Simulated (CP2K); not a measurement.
# C3H6OSi (SMILES COC1=C[SiH2]1): PM6

Aim: the vertical electron affinity of C3H6OSi at PM6, from 2 runs. 

The results are computed with CP2K 2026.2.

7 further runs of the same task are left out: 7 set aside as unsound or not needed.

### 1 The molecule

C3H6OSi has 11 atoms, charge 0, and is taken as a singlet. As SMILES, `COC1=C[SiH2]1`. The shape is that of a GFN2-xTB optimisation. This is one conformer, not always the lowest.

Bond lengths: C1–O2 1.411 Å, O2–C3 1.338 Å, C3–C4 1.344 Å, C3–Si5 1.863 Å, C4–Si5 1.857 Å, C1–H6 1.089 Å, C1–H7 1.094 Å, C1–H8 1.095 Å, C4–H9 1.074 Å, Si5–H10 1.458 Å, Si5–H11 1.458 Å. Some angles: C1–O2–C3 115.3°, O2–C3–C4 137.4°, O2–C3–Si5 154.0°, C4–C3–Si5 68.6°, C3–C4–Si5 69.1°, C3–Si5–C4 42.4°, O2–C1–H6 106.8°, O2–C1–H7 111.1°, O2–C1–H8 110.8°, C3–C4–H9 136.7°.

### 2 Energy and gradient at PM6

calc.inp reads:

```
&GLOBAL
  PROJECT_NAME calc
  RUN_TYPE ENERGY_FORCE
  PRINT_LEVEL MEDIUM
&END

&FORCE_EVAL
  METHOD QUICKSTEP
  &DFT
    &QS
      METHOD PM6
      EPS_DEFAULT 1.0E-10
      &SE
        &COULOMB
          CUTOFF [angstrom] 50
          RC_RANGE [angstrom] 0
        &END
        &EXCHANGE
          CUTOFF [angstrom] 50
          RC_RANGE [angstrom] 0
        &END
      &END
    &END
    &POISSON
      PERIODIC NONE
      POISSON_SOLVER ANALYTIC
    &END
    &SCF
      SCF_GUESS ATOMIC
      EPS_SCF 1.0E-06
      MAX_SCF 100
      &DIAGONALIZATION
        ALGORITHM STANDARD
      &END
      &MIXING
        METHOD DIRECT_P_MIXING
        ALPHA 0.4
      &END
    &END
    &PRINT
      &MOMENTS
        PERIODIC F
        REFERENCE COM
        MAX_MOMENT 1
      &END
      &MO ON
        ENERGIES T
        OCCUPATION_NUMBERS T
        NDIGITS 6
        &EACH
          QS_SCF 0
        &END
        ADD_LAST NUMERIC
      &END
      &HIRSHFELD OFF
      &END
    &END
  &END
  &SUBSYS
    &CELL
      ABC 14.8 14 13.7
      PERIODIC NONE
    &END
    &COORD
      C      5.716040     5.770610     5.756975
      O      6.380930     6.083140     6.961865
      C      7.484260     6.829250     6.829945
      C      8.398320     7.393560     7.636965
      Si     8.792160     7.726450     5.853265
      H      4.983080     5.000850     5.993095
      H      6.418260     5.396120     5.005605
      H      5.203410     6.651370     5.355625
      H      8.573180     7.458000     8.694395
      H      8.476020     8.999150     5.216645
      H      9.816920     6.977030     5.136145
    &END
  &END
  &PRINT
    &FORCES ON
    &END
  &END
&END
```

On the command line:

```sh
OMP_NUM_THREADS=1 cp2k.psmp calc.inp > calc.out
```

Output, shortened:

```text
CP2K| version string:                                       CP2K version 2026.2
[...]
 GLOBAL| Method name                                                        CP2K
[...]
 GLOBAL| Run type                                                   ENERGY_FORCE
[...]
                             - Atoms:                                         11
[...]
                             - Spherical basis functions:                     31
[...]
 Number of electrons:                                                         28
[...]
     1 P_Mix/Diag. 0.40E+00    0.0     0.77718478       -22.5356236477 -2.25E+01
[...]
    17 DIIS/Diag.  0.22E-06    0.0     0.00000058       -29.8097319227 -2.12E-11
  *** SCF run converged in    17 steps ***
  Core-core repulsion energy [eV]:                           1904.36250006206114
  Core Hamiltonian energy [eV]:                             -1303.49453617262452
  Two-electron integral energy [eV]:                        -2824.06404379617061
  Electronic energy [eV]:                                   -2715.52655807070960
  Total energy [eV]:                                         -811.16405800864868
  Atomic reference energy [eV]:                               811.71254270532404
  Heat of formation [kcal/mol]:                                12.64835858487418
[...]
 SE_DIPOLE| Moment [Debye]         -0.06464904      -0.24305072       2.99274200
 SE_DIPOLE| Derivative [a.u.]       0.00000000       0.00000000       0.00000000
 ENERGY| Total FORCE_EVAL ( QS ) energy [hartree]            -29.809731922664987
 FORCES| Atomic forces [hartree/bohr]
 FORCES|   Atom     x               y               z               |f|
 FORCES|      1 -7.52036648E-03 -1.01546390E-03 -3.09026037E-02   3.18207165E-02
 FORCES|      2 -2.70462119E-03 -4.84013603E-03  4.37133599E-02   4.40635873E-02
 FORCES|      3  4.13064491E-03  5.06968340E-03 -4.60009062E-02   4.64633973E-02
 FORCES|      4  2.02837379E-02  1.27551146E-02  1.21426404E-03   2.39916113E-02
 FORCES|      5 -1.18548870E-02 -8.86092616E-03  3.29861344E-02   3.61543831E-02
 FORCES|      6 -5.44507035E-04 -2.45612098E-03  6.41717548E-03   6.89268883E-03
 FORCES|      7  1.07518731E-03 -2.50878542E-03 -2.17028708E-03   3.48714468E-03
 FORCES|      8 -9.74586330E-04  2.51658458E-03  1.17119648E-03   2.94189015E-03
 FORCES|      9 -3.60207785E-03 -2.00254566E-03 -4.30982400E-03   5.96319854E-03
 FORCES|     10  6.01494331E-04  1.20256101E-03 -1.04641175E-03   1.70379751E-03
 FORCES|     11  1.10998136E-03  1.40034536E-04 -1.07209750E-03   1.54953585E-03
 FORCES| Sum    -8.46545056E-16  1.13450915E-15 -5.48172618E-16
 FORCES| Total atomic force                                       1.51797324E-15
[...]
```

Wall time 0.53 s (1 thread of Arm Neoverse N1, shared host); peak memory 0.14 GiB.

### 3 The doublet anion at the same level

gas.inp reads:

```
&GLOBAL
  PROJECT_NAME gas
  RUN_TYPE ENERGY_FORCE
  PRINT_LEVEL MEDIUM
&END
&FORCE_EVAL
  METHOD Quickstep
  &DFT
    CHARGE -1
    MULTIPLICITY 2
    UKS T
    # Quickstep
    &QS
      METHOD PM6
      EPS_DEFAULT 1.0E-10
      &SE
        &COULOMB
          CUTOFF [angstrom] 50
          RC_RANGE [angstrom] 0
        &END
        &EXCHANGE
          CUTOFF [angstrom] 50
          RC_RANGE [angstrom] 0
        &END
      &END
    &END
    # isolated system
    &POISSON
      PERIODIC NONE
      POISSON_SOLVER ANALYTIC
    &END
    &SCF
      SCF_GUESS ATOMIC
      EPS_SCF 1.0E-06
      MAX_SCF 150
      ADDED_MOS 8
      &DIAGONALIZATION
        ALGORITHM STANDARD
      &END
      &MIXING
        METHOD DIRECT_P_MIXING
        ALPHA 0.4
      &END
    &END
    # extra output
    &PRINT
      &MOMENTS
        PERIODIC F
        REFERENCE COM
        MAX_MOMENT 1
      &END
      &MO ON
        ENERGIES T
        OCCUPATION_NUMBERS T
        NDIGITS 6
        &EACH
          QS_SCF 0
        &END
        ADD_LAST NUMERIC
      &END
      &HIRSHFELD OFF
      &END
    &END
  &END
  &SUBSYS
    &CELL
      ABC 14.8 14 13.7
      PERIODIC NONE
    &END
    &COORD
      C      5.716040     5.770610     5.756975
      O      6.380930     6.083140     6.961865
      C      7.484260     6.829250     6.829945
      C      8.398320     7.393560     7.636965
      Si     8.792160     7.726450     5.853265
      H      4.983080     5.000850     5.993095
      H      6.418260     5.396120     5.005605
      H      5.203410     6.651370     5.355625
      H      8.573180     7.458000     8.694395
      H      8.476020     8.999150     5.216645
      H      9.816920     6.977030     5.136145
    &END
  &END
  &PRINT
    &FORCES ON
    &END
  &END
&END
```

On the command line:

```sh
OMP_NUM_THREADS=1 cp2k.psmp gas.inp > gas.out
```

Output, shortened:

```text
CP2K| version string:                                       CP2K version 2026.2
[...]
 GLOBAL| Method name                                                        CP2K
[...]
 GLOBAL| Run type                                                   ENERGY_FORCE
[...]
                             - Atoms:                                         11
[...]
                             - Spherical basis functions:                     31
[...]
 Number of electrons:                                                         15
[...]
     1 P_Mix/Diag. 0.40E+00    0.0     0.39346975       -22.6753644802 -2.27E+01
[...]
    39 DIIS/Diag.  0.18E-06    0.0     0.00000056       -29.8270368142 -6.22E-12
  *** SCF run converged in    39 steps ***
  Core-core repulsion energy [eV]:                           1904.36250006206114
  Core Hamiltonian energy [eV]:                             -1328.49278679112535
  Two-electron integral energy [eV]:                        -2775.00932265316396
  Electronic energy [eV]:                                   -2715.99744811770734
  Total energy [eV]:                                         -811.63494805564619
  Atomic reference energy [eV]:                               811.71254270532404
  Heat of formation [kcal/mol]:                                 1.78937527216756
[...]
 SE_DIPOLE| Moment [Debye]          4.88447122       3.09806231       0.32838983
 SE_DIPOLE| Derivative [a.u.]       0.00000000       0.00000000       0.00000000
 ENERGY| Total FORCE_EVAL ( QS ) energy [hartree]            -29.827036814231128
[...]
```

Wall time 0.69 s (1 thread of Arm Neoverse N1, shared host); peak memory 0.13 GiB.

### 4 Summary of results

At PM6:

| quantity | value |
| --- | --- |
| singlet C3H6OSi: total energy | -29.80973 Eh |
| singlet C3H6OSi: dipole moment | 3.00 D |
| singlet C3H6OSi: HOMO energy | -9.07 eV |
| singlet C3H6OSi: heat of formation at this unrelaxed shape | 12.6 kcal/mol |
| singlet C3H6OSi: largest force on an atom | 2.389 eV/Å |
| doublet anion: total energy | -29.82704 Eh |
| doublet anion: HOMO energy (highest over α and β) | -0.71 eV |
| doublet anion: LUMO energy (lowest over α and β) | 5.19 eV |
| doublet anion: heat of formation at this unrelaxed shape | 1.8 kcal/mol |
| doublet anion: largest force on an atom | 2.554 eV/Å |
| vertical electron affinity (to the doublet anion) | 0.471 eV |

**Reading.** At fixed nuclei the extra electron is bound by 0.47 eV (10.9 kcal/mol). The largest force (singlet C3H6OSi) is 2.39 eV/Å: the shape isn't a stationary point for this species at this level. A minimal valence basis can't be trusted even for the sign of an electron affinity.
